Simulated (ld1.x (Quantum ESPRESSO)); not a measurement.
# Pseudopotential generation for Sr: TM, PBE

Aim: build the potential from the settings below, then test how well it stands in for the atom: other configurations, scattering, ghost states and the plane-wave cutoff that it needs.

Program: ld1.x (Quantum ESPRESSO) 7.5. Reference atom: PBE, scalar-relativistic, spherical and spin-unpolarised. All values are calculated.

## Step 1: Settings

Typed settings, in words:

```
element                 : strontium (Sr, Z = 38)
type                    : norm-conserving Troullier–Martins (Kleinman–Bylander form)
frozen core             : [Kr]
valence charge          : 2
reference configuration : 4d0 5s2 5p0
partial waves           : 5s (bound): rc 2.85 bohr; 4d (bound, empty): rc 2.85 bohr; 5p (bound, empty): rc 3.35 bohr
local potential         : the p channel
core correction         : not asked for
```

The outer shells as boxes (Hund's rule for the drawing; the calculation is spin-unpolarised):

```
[Kr] core
4d [  ][  ][  ][  ][  ]
5s [↑↓]
5p [  ][  ][  ]
```

## Step 2: Generation

Sr.in

```
 &input
   title='Sr', zed=38., rel=1, dft='PBE', iswitch=3,
   config='[Kr] 4d0 5s2 5p0',
   nld=3, rlderiv=3.65, eminld=-2.0, emaxld=5.0, deld=0.02
 /
 &inputp
   pseudotype=2, tm=.true., lloc=1,
   nlcc=.false.,
   file_pseudopw='Sr.UPF', file_wfcaegen='ae.wfc', file_wfcncgen='nc.wfc', file_beta='beta', file_chi='chi'
 /
3
5S  1  0   2.00   0.00  2.85  2.85  0.0
4D  3  2   0.00   0.00  2.85  2.85  0.0
5P  2  1   0.00   0.00  3.35  3.35  0.0
 &test
   configts(1)='4d0 5s2 5p0'
 /
```

Launch:

```sh
$ ld1.x < Sr.in > Sr.out
```

Output in Sr.out (without the banner and most projector matrices):

```text
     Program LD1 v.7.5
     --------------------------- All-electron run ----------------------------

     Sr
     scalar relativistic calculation

     atomic number is 38.00
     dft =PBE   lsd =0 sic =0 latt =0  beta=0.20 tr2=1.0E-14
     Exchange-correlation= PBE
                           (   1   4   3   4   0   0   0)
     mesh =1221 r(mesh) = 100.72700 a.u. xmin = -7.00 dx = 0.01250
     1 Ry =  13.60569312 eV, c = 137.03599908

     n l     nl                  e(Ry)          e(Ha)          e(eV)
     1 0     1S 1( 2.00)     -1171.3786      -585.6893    -15937.4181
     2 0     2S 1( 2.00)      -158.6122       -79.3061     -2158.0285
     2 1     2P 1( 6.00)      -140.9331       -70.4665     -1917.4921
     3 0     3S 1( 2.00)       -24.5324       -12.2662      -333.7798
     3 1     3P 1( 6.00)       -18.8270        -9.4135      -256.1538
     4 0     4S 1( 2.00)        -3.0061        -1.5030       -40.9001
     4 1     4P 1( 6.00)        -1.6774        -0.8387       -22.8219
     3 2     3D 1(10.00)        -9.4090        -4.7045      -128.0157
     4 2     4D 1( 0.00)        -0.0942        -0.0471        -1.2814
     5 0     5S 1( 2.00)        -0.2592        -0.1296        -3.5260
     5 1     5P 1( 0.00)        -0.0944        -0.0472        -1.2843

     final scf error:  6.2E-15 reached in  32 iterations

     Etot =   -6358.990249 Ry,   -3179.495124 Ha,  -86518.469900 eV

     Ekin =    6521.055645 Ry,    3260.527822 Ha,   88723.481941 eV
     Encl =  -15314.343636 Ry,   -7657.171818 Ha, -208362.259894 eV
     Eh   =    2644.142363 Ry,    1322.071181 Ha,   35975.389561 eV
     Exc  =    -209.844620 Ry,    -104.922310 Ha,   -2855.081508 eV

     normalization and overlap integrals

     s(1S/1S) =  1.000000  <r> =   0.0392  <r2> =    0.0021  r(max) =   0.0257
     s(2S/2S) =  1.000000  <r> =   0.1725  <r2> =    0.0351  r(max) =   0.1459
     s(2P/2P) =  1.000000  <r> =   0.1504  <r2> =    0.0277  r(max) =   0.1165
     s(3S/3S) =  1.000000  <r> =   0.4920  <r2> =    0.2779  r(max) =   0.4382
     s(3P/3P) =  1.000000  <r> =   0.4985  <r2> =    0.2901  r(max) =   0.4328
     s(4S/4S) =  1.000000  <r> =   1.3570  <r2> =    2.0936  r(max) =   1.1911
     s(4P/4P) =  1.000000  <r> =   1.5674  <r2> =    2.8342  r(max) =   1.3330
     s(3D/3D) =  1.000000  <r> =   0.4983  <r2> =    0.3028  r(max) =   0.3772
     s(4D/4D) =  1.000000  <r> =   3.5366  <r2> =   16.3130  r(max) =   2.1168
     s(5S/5S) =  1.000000  <r> =   4.3329  <r2> =   21.4037  r(max) =   3.7151
     s(5P/5P) =  1.000000  <r> =   5.9219  <r2> =   40.4549  r(max) =   4.8303

     ------------------------ End of All-electron run ------------------------

     --------------------- Generating NC pseudopotential ---------------------

      Generating local pot.: lloc=1, matching radius rcloc =   3.3500

      Wfc   5S  rcut= 2.822  Using Troullier-Martins method

      Wfc   4D  rcut= 2.822  Using Troullier-Martins method

     ------------------- End of pseudopotential generation -------------------

     [... the all-electron block is printed once more ...]


     Computing logarithmic derivative in   3.64619
     Computing logarithmic derivative in   3.64619
     Computing the partial wave expansion
     R is outside the sphere for l=    0 j= 0.00
       no projector for channel:   1
     R is outside the sphere for l=    2 j= 0.00

     ---------------------- Testing the pseudopotential ----------------------

     Sr
     scalar relativistic calculation

     atomic number is 38.00   valence charge is  2.00
     dft =PBE   lsd =0 sic =0 latt =0  beta=0.20 tr2=1.0E-14
     mesh =1221 r(mesh) = 100.72700 xmin = -7.00 dx = 0.01250

     n l     nl             e AE (Ry)        e PS (Ry)    De AE-PS (Ry)
     3 2     4D   1( 0.00)       -0.09418       -0.09418       -0.00000
     1 0     5S   1( 2.00)       -0.25916       -0.25916       -0.00000
     2 1     5P   1( 0.00)       -0.09440       -0.09440       -0.00000

     eps = 2.1E-16  iter =  4

     Etot =   -6358.990249 Ry,   -3179.495124 Ha,  -86518.469900 eV
     Etotps =    -1.209091 Ry,      -0.604545 Ha,     -16.450520 eV

     Ekin =       0.283135 Ry,       0.141568 Ha,       3.852248 eV
     Encl =      -1.715052 Ry,      -0.857526 Ha,     -23.334474 eV
     Ehrt =       0.831336 Ry,       0.415668 Ha,      11.310898 eV
     Ecxc =      -0.484517 Ry,      -0.242258 Ha,      -6.592186 eV
     Epseu=      -0.123993 Ry,      -0.061996 Ha,      -1.687005 eV

     ---------------------- End of pseudopotential test ----------------------
```

Wall time 1.6 s (1 thread of Neoverse-V1, shared host). (Generation and the later configuration tests together.)

All-electron and pseudo partial waves u(r) = r·R(r), from the program's wave files:

```tsv
r (bohr)	5p AE	5p PS
0.168	-0.0125	0.0030
0.335	0.0993	0.0115
0.503	0.0565	0.0246
0.670	-0.0405	0.0406
0.838	-0.1226	0.0579
1.005	-0.1690	0.0745
1.172	-0.1814	0.0894
1.340	-0.1668	0.1020
1.508	-0.1334	0.1124
1.675	-0.0887	0.1215
1.842	-0.0382	0.1306
2.010	0.0148	0.1412
2.178	0.0671	0.1546
2.345	0.1171	0.1718
2.512	0.1640	0.1938
2.680	0.2076	0.2208
2.848	0.2474	0.2516
3.015	0.2832	0.2839
3.182	0.3153	0.3153
3.350	0.3439	0.3439
3.518	0.3690	0.3690
3.685	0.3903	0.3903
3.852	0.4083	0.4083
4.020	0.4230	0.4230
4.188	0.4346	0.4346
4.355	0.4431	0.4431
```

## Step 3: Transferability test

Sr.test.in

```
 &input
   title='Sr', zed=38., rel=1, dft='PBE', iswitch=2,
   config='[Kr] 4d0 5s2 5p0'
 /
 &test
   file_pseudo='Sr.UPF', nconf=8,
   configts(1)='4d0 5s2 5p0',
   configts(2)='4d0 5s1 5p0',
   configts(3)='4d0 5s1.5 5p0',
   configts(4)='4d0 5s1 5p1',
   configts(5)='4d0 5s0 5p2',
   configts(6)='4d0.5 5s1.5 5p0',
   configts(7)='4d0 5s0 5p1',
   configts(8)='4d1 5s0 5p0'
 /
```

Launch:

```sh
$ ld1.x < Sr.test.in > Sr.test.out
```

Sr.test.out, the pseudopotential blocks:

```text
     ---------------------- Testing the pseudopotential ----------------------

     Sr
     scalar relativistic calculation

     atomic number is 38.00   valence charge is  2.00
     dft =PBE   lsd =0 sic =0 latt =0  beta=0.20 tr2=1.0E-14
     mesh =1221 r(mesh) = 100.72700 xmin = -7.00 dx = 0.01250

     n l     nl             e AE (Ry)        e PS (Ry)    De AE-PS (Ry)
     3 2     4D   1( 0.00)       -0.09418       -0.09418       -0.00000
     1 0     5S   1( 2.00)       -0.25916       -0.25916       -0.00000
     2 1     5P   1( 0.00)       -0.09440       -0.09440       -0.00000

     eps = 2.0E-16  iter =  4

     Etot =   -6358.990249 Ry,   -3179.495124 Ha,  -86518.469900 eV
     Etotps =    -1.209091 Ry,      -0.604545 Ha,     -16.450520 eV

     Ekin =       0.283135 Ry,       0.141568 Ha,       3.852248 eV
     Encl =      -1.715052 Ry,      -0.857526 Ha,     -23.334474 eV
     Ehrt =       0.831336 Ry,       0.415668 Ha,      11.310898 eV
     Ecxc =      -0.484517 Ry,      -0.242258 Ha,      -6.592186 eV
     Epseu=      -0.123993 Ry,      -0.061996 Ha,      -1.687005 eV

     ---------------------- End of pseudopotential test ----------------------

     ---------------------- Testing the pseudopotential ----------------------

     Sr
     [...]
     n l     nl             e AE (Ry)        e PS (Ry)    De AE-PS (Ry)
     3 2     4D   1( 0.00)       -0.49904       -0.48185       -0.01719  !
     1 0     5S   1( 1.00)       -0.61357       -0.61131       -0.00226
     2 1     5P   1( 0.00)       -0.39857       -0.40059        0.00202

     eps = 7.7E-15  iter = 14

     Etot =   -6358.557701 Ry,   -3179.278851 Ha,  -86512.584789 eV
     Etotps =    -0.776589 Ry,      -0.388295 Ha,     -10.566033 eV
     dEtot_ae =       0.432548 Ry
     dEtot_ps =       0.432502 Ry,   Delta E=       0.000046 Ry

     [...]
     ---------------------- End of pseudopotential test ----------------------

     ---------------------- Testing the pseudopotential ----------------------

     Sr
     [...]
     n l     nl             e AE (Ry)        e PS (Ry)    De AE-PS (Ry)
     3 2     4D   1( 0.00)       -0.28596       -0.28147       -0.00449
     1 0     5S   1( 1.50)       -0.43071       -0.43110        0.00039
     2 1     5P   1( 0.00)       -0.24050       -0.24175        0.00125

     eps = 8.8E-16  iter = 10

     Etot =   -6358.818329 Ry,   -3179.409165 Ha,  -86516.130813 eV
     Etotps =    -1.037026 Ry,      -0.518513 Ha,     -14.109456 eV
     dEtot_ae =       0.171920 Ry
     dEtot_ps =       0.172065 Ry,   Delta E=      -0.000145 Ry

     [...]
     ---------------------- End of pseudopotential test ----------------------

     ---------------------- Testing the pseudopotential ----------------------

     Sr
     [...]
     n l     nl             e AE (Ry)        e PS (Ry)    De AE-PS (Ry)
     3 2     4D   1( 0.00)       -0.15954       -0.15400       -0.00554  !
     1 0     5S   1( 1.00)       -0.30726       -0.30478       -0.00248
     2 1     5P   1( 1.00)       -0.13417       -0.13425        0.00008

     eps = 7.9E-15  iter = 12

     Etot =   -6358.821266 Ry,   -3179.410633 Ha,  -86516.170764 eV
     Etotps =    -1.041130 Ry,      -0.520565 Ha,     -14.165301 eV
     dEtot_ae =       0.168983 Ry
     dEtot_ps =       0.167960 Ry,   Delta E=       0.001023 Ry

     [...]
     ---------------------- End of pseudopotential test ----------------------

     ---------------------- Testing the pseudopotential ----------------------

     Sr
     [...]
     n l     nl             e AE (Ry)        e PS (Ry)    De AE-PS (Ry)
     3 2     4D   1( 0.00)       -0.21958       -0.19806       -0.02152  !
     1 0     5S   1( 0.00)       -0.34784       -0.33576       -0.01208  !
     2 1     5P   1( 2.00)       -0.16686       -0.16507       -0.00180

     eps = 3.1E-15  iter = 21

     Etot =   -6358.644305 Ry,   -3179.322153 Ha,  -86513.763095 eV
     Etotps =    -0.869779 Ry,      -0.434889 Ha,     -11.833942 eV
     dEtot_ae =       0.345944 Ry
     dEtot_ps =       0.339312 Ry,   Delta E=       0.006632 Ry

     [...]
     ---------------------- End of pseudopotential test ----------------------

     ---------------------- Testing the pseudopotential ----------------------

     Sr
     [...]
     n l     nl             e AE (Ry)        e PS (Ry)    De AE-PS (Ry)
     3 2     4D   1( 0.50)       -0.07617       -0.09288        0.01670  !
     1 0     5S   1( 1.50)       -0.24765       -0.24363       -0.00402
     2 1     5P   1( 0.00)       -0.09002       -0.08699       -0.00303

     eps = 4.9E-15  iter = 16

     Etot =   -6358.906033 Ry,   -3179.453017 Ha,  -86517.324087 eV
     Etotps =    -1.131954 Ry,      -0.565977 Ha,     -15.401020 eV
     dEtot_ae =       0.084216 Ry
     dEtot_ps =       0.077137 Ry,   Delta E=       0.007079 Ry

     [...]
     ---------------------- End of pseudopotential test ----------------------

     ---------------------- Testing the pseudopotential ----------------------

     Sr
     [...]
     n l     nl             e AE (Ry)        e PS (Ry)    De AE-PS (Ry)
     3 2     4D   1( 0.00)       -0.56456       -0.52625       -0.03831  !
     1 0     5S   1( 0.00)       -0.66104       -0.63724       -0.02380  !
     2 1     5P   1( 1.00)       -0.44458       -0.43857       -0.00601  !

     eps = 9.9E-16  iter = 15

     Etot =   -6358.341830 Ry,   -3179.170915 Ha,  -86509.647715 eV
     Etotps =    -0.570970 Ry,      -0.285485 Ha,      -7.768443 eV
     dEtot_ae =       0.648419 Ry
     dEtot_ps =       0.638121 Ry,   Delta E=       0.010298 Ry

     [...]
     ---------------------- End of pseudopotential test ----------------------

     ---------------------- Testing the pseudopotential ----------------------

     Sr
     [...]
     n l     nl             e AE (Ry)        e PS (Ry)    De AE-PS (Ry)
     3 2     4D   1( 1.00)       -0.40920       -0.43584        0.02663  !
     1 0     5S   1( 0.00)       -0.55275       -0.52269       -0.03007  !
     2 1     5P   1( 0.00)       -0.35334       -0.33302       -0.02031  !

     eps = 7.1E-17  iter = 10

     Etot =   -6358.428050 Ry,   -3179.214025 Ha,  -86510.820795 eV
     Etotps =    -0.680730 Ry,      -0.340365 Ha,      -9.261807 eV
     dEtot_ae =       0.562199 Ry
     dEtot_ps =       0.528361 Ry,   Delta E=       0.033838 Ry

     [...]
     ---------------------- End of pseudopotential test ----------------------
```

Energies count from the reference configuration 4d0 5s2 5p0; the error is all-electron less pseudo.

| valence configuration | charge | ΔE all-electron (eV) | error AE − PS (meV) |
| --- | --- | --- | --- |
| 4d0 5s1 5p0 | +1 | 5.885 | +0.6 |
| 4d0 5s1.5 5p0 | +0.5 | 2.339 | -2.0 |
| 4d0 5s1 5p1 | 0 | 2.299 | +14 |
| 4d0 5s0 5p2 | 0 | 4.707 | +90 |
| 4d0.5 5s1.5 5p0 | 0 | 1.146 | +96 |
| 4d0 5s0 5p1 | +1 | 8.822 | +140 |
| 4d1 5s0 5p0 | +1 | 7.649 | +460 |

## Step 4: Scattering by logarithmic derivatives

Taken from the files of the generation run. The phase is arctan(r·u′/u) with u = r·R, unwrapped, with energies in Ry. A pole is an energy at which the radial function vanishes at the test radius. The pseudo phase is shifted by a multiple of π to meet the all-electron one at the reference energy. Levels narrower than the energy grid can be missing from the poles. The last column is the largest difference on the grid between −1 and +1 Ry.

| channel | radius (bohr) | reference (Ry) | poles AE | poles PS | window around the reference with phases within 0.05 rad (Ry) | largest difference near zero (rad) |
| --- | --- | --- | --- | --- | --- | --- |
| s | 3.65 | -0.26 | 0.99 | 1.19, 4.77 | below 1.5 | 0.030 |
| p | 3.65 | -0.09 | -1.65, 1.74 | 0.88, 3.37 | -1.4 to 0.1 | 0.242 |
| d | 3.65 | -0.09 | 0.26, 3.23 | 0.31, 4.97 | below 0.5 | 0.125 |

Phases (rad) along the scan:

```tsv
E (Ry)	p AE	p PS	s AE	s PS
-2.00	1.324	-1.778	1.346	1.362
-1.52	-1.734	-1.811	1.296	1.309
-1.04	-1.839	-1.863	1.197	1.209
-0.56	-1.954	-1.967	0.888	0.897
-0.08	-2.288	-2.288	-0.683	-0.674
0.40	-3.758	-3.980	-1.383	-1.361
0.88	-4.467	-4.709	-1.548	-1.518
1.36	-4.641	-5.278	-1.637	-1.594
1.84	-4.728	-7.366	-1.720	-1.651
2.32	-4.797	-7.686	-1.853	-1.714
2.80	-4.878	-7.786	-2.285	-1.822
3.28	-5.035	-7.845	-3.973	-2.261
3.76	-5.747	-7.893	-4.453	-4.288
4.24	-7.357	-7.948	-4.581	-4.607
4.72	-7.650	-8.041	-4.643	-4.705
```

## Step 5: Cutoff and ghost test in a Bessel basis

A separate test, outside the generator: the pseudo-atom's Hamiltonian at the reference potential is diagonalised in spherical Bessel functions j_l(qr) that vanish at 20 bohr, with q² up to the cutoff.

All-electron valence levels (Ry): 5s -0.2592, 4d -0.0942, 5p -0.0944. The lowest levels of each channel (Ry) by cutoff; the last column sums, over occupied levels, occupation times the distance from the level at 400 Ry. A positive value at high cutoff is not a bound level.

```tsv
cutoff (Ry)	s #1	s #2	d #1	p #1	f #1	Σ f·Δε (mRy)
6	-2.7948	-0.2546	-0.0042	-0.0917	0.0909	9.0
8	-2.8090	-0.2578	-0.0396	-0.0935	0.0909	2.6
10	-2.8336	-0.2584	-0.0642	-0.0942	0.0909	1.5
12	-2.8432	-0.2584	-0.0806	-0.0943	0.0909	1.5
18	-2.8635	-0.2590	-0.0935	-0.0943	0.0909	0.3
21	-2.8699	-0.2591	-0.0940	-0.0943	0.0909	0.2
25	-2.8702	-0.2591	-0.0941	-0.0943	0.0909	0.2
400	-2.8825	-0.2592	-0.0942	-0.0944	0.0909	0.0
```

The sum stays within 10 mRy from 6 Ry or less and within 1 mRy from 18 Ry. The sum leaves out empty levels, which can need more. Ghost test: ghost state, bound below the all-electron valence or empty levels of the same l: s at -39.2 eV.

## Step 6: Results

| quantity | value |
| --- | --- |
| cutoffs for 10 and 1 mRy, occupied levels | 6 Ry or less and 18 Ry |
| bound ghosts | s at -39.22 eV |
| largest test error (AE − PS) | +460 meV, for 4d1 5s0 5p0 |
| largest phase difference near zero energy, channels read | 0.242 rad |

In words: It has a bound ghost (s), a state that the atom doesn't have, and that rules the file out. Close by lies the frozen 4s level (-40.9 eV). By total energies transferability is poor: the largest error is 460 meV on 7.6 eV, for 4d1 5s0 5p0. The potential is soft on the atom at that tolerance: the looser tolerance needs 6 Ry or less. The tighter tolerance needs 18 Ry, and converged work needs a cutoff nearer that. That counts occupied waves only; other projectors can need more. Near zero energy the largest phase difference among the channels read is 0.24 rad, in the p channel. All of this concerns the isolated atom, not yet a solid.
